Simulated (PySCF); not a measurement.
**wB97X-V/STO-6G run of SnO (SMILES [O]=[Sn])**

What is the vertical ionisation energy of SnO at wB97X-V/STO-6G? The job is set up through a Python script.

The results are computed with PySCF 2.14.0.

15 further runs of the same task are left out: 6 that didn't finish, 9 set aside as unsound or not needed.

## (1) The system as given

The species is SnO (2 atoms), meant as a singlet with charge 0. As SMILES, `[O]=[Sn]`. The shape comes from GFN2-xTB, which is rough for such elements, and wasn't checked as a minimum.

Bond lengths: O1–Sn2 1.804 Å.

## (2) A single-point energy at wB97X-V/STO-6G

The input, job.py:

```python
from pyscf import gto, dft

mol = gto.M(
    atom='''
O      0.000000     0.000000     0.000000
Sn     0.000000     0.000000     3.408272
''',
    basis='sto-6g',
    unit='bohr',
    spin=0,
    verbose=4,
    max_memory=1860,
)

mf = dft.RKS(mol)
mf.xc = 'wb97x-v'
mf.grids.level = 5
mf.nlcgrids.level = 1
mf.conv_tol = 1e-10
mf.kernel()
if not mf.converged:
    mf = mf.newton().run(mf.mo_coeff, mf.mo_occ)

e_final = mf.e_tot
print(f'total energy: {e_final:.8f} hartree')
```

Started as:

```
OMP_NUM_THREADS=1 python job.py
```

What it wrote:

```text
PySCF version 2.14.0

[INPUT] num. atoms = 2
[INPUT] num. electrons = 58
[INPUT] charge = 0
[INPUT] spin (= nelec alpha-beta = 2S) = 0
[INPUT] symmetry False subgroup None
[INPUT] Mole.unit = bohr
[INPUT] Symbol           X                Y                Z      unit          X                Y                Z       unit  Magmom
[INPUT]  1 O      0.000000000000   0.000000000000   0.000000000000 AA    0.000000000000   0.000000000000   0.000000000000 Bohr   0.0
[INPUT]  2 Sn     0.000000000000   0.000000000000   1.803579871017 AA    0.000000000000   0.000000000000   3.408272000000 Bohr   0.0

nuclear repulsion = 117.361525136491
number of shells = 14
number of NR pGTOs = 192
number of NR cGTOs = 32
basis = sto-6g
ecp = {}

[... 62 lines left out ...]
converged SCF energy = -6071.00948840051
total energy: -6071.00948840 hartree
```

Wall time 22 s (1 thread of Arm Neoverse V1, shared host); peak memory 0.23 GiB.

## (3) The doublet cation at the same level

The input, calc.py:

```python
from pyscf import gto, dft

system = gto.M(
    atom='''
O        0.000000       0.000000       0.000000
Sn       0.000000       0.000000       1.803580
''',
    basis='sto-6g',
    spin=1,
    verbose=4,
    charge=1,
    max_memory=1860,
)

mf = dft.UKS(system)
mf.xc = 'wb97x-v'
mf.conv_tol = 1e-10
mf.nlcgrids.level = 1
mf.grids.level = 5
mf.kernel()
if not mf.converged:
    mf = mf.newton().run(mf.mo_coeff, mf.mo_occ)

e_tot = mf.e_tot
print('Final energy', e_tot)
```

Started as:

```
OMP_NUM_THREADS=1 python calc.py
```

What it wrote:

```text
PySCF version 2.14.0

[INPUT] num. atoms = 2
[INPUT] num. electrons = 57
[INPUT] charge = 1
[INPUT] spin (= nelec alpha-beta = 2S) = 1
[INPUT] symmetry False subgroup None
[INPUT] Mole.unit = angstrom
[INPUT] Symbol           X                Y                Z      unit          X                Y                Z       unit  Magmom
[INPUT]  1 O      0.000000000000   0.000000000000   0.000000000000 AA    0.000000000000   0.000000000000   0.000000000000 Bohr   0.0
[INPUT]  2 Sn     0.000000000000   0.000000000000   1.803580000000 AA    0.000000000000   0.000000000000   3.408272243743 Bohr   0.0

nuclear repulsion = 117.361516743366
number of shells = 14
number of NR pGTOs = 192
number of NR cGTOs = 32
basis = sto-6g
ecp = {}

[... 102 lines left out ...]
converged SCF energy = -6070.76611334242  <S^2> = 0.77571197  2S+1 = 2.0255488
Final energy -6070.766113342416
```

It took 34 s on 1 thread of Arm Neoverse V1, shared host; peak memory 0.23 GiB.

## (4) Outcome

At wB97X-V/STO-6G:

```
                                          quantity           value
                         singlet SnO: total energy  -6071.00949 Eh
                        singlet SnO: dipole moment          0.99 D
                          singlet SnO: HOMO energy        -5.81 eV
                          singlet SnO: LUMO energy         4.26 eV
                        singlet SnO: HOMO–LUMO gap        10.08 eV
                      doublet cation: total energy  -6070.76611 Eh
doublet cation: HOMO energy (highest over α and β)       -15.22 eV
 doublet cation: LUMO energy (lowest over α and β)        -7.33 eV
                              doublet cation: ⟨S²⟩           0.776
vertical ionisation energy (to the doublet cation)        6.623 eV
```

What this shows: The vertical ionisation energy comes to 6.62 eV (153 kcal/mol). −ε(HOMO) before ionisation, 5.81 eV, is 0.81 eV below this ionisation energy. In a minimal basis such a difference can be off by several eV, whatever the method. Relativity is left out (singlet SnO) although the molecule holds a heavy atom. Relativity is left out (doublet cation) although the molecule holds a heavy atom.
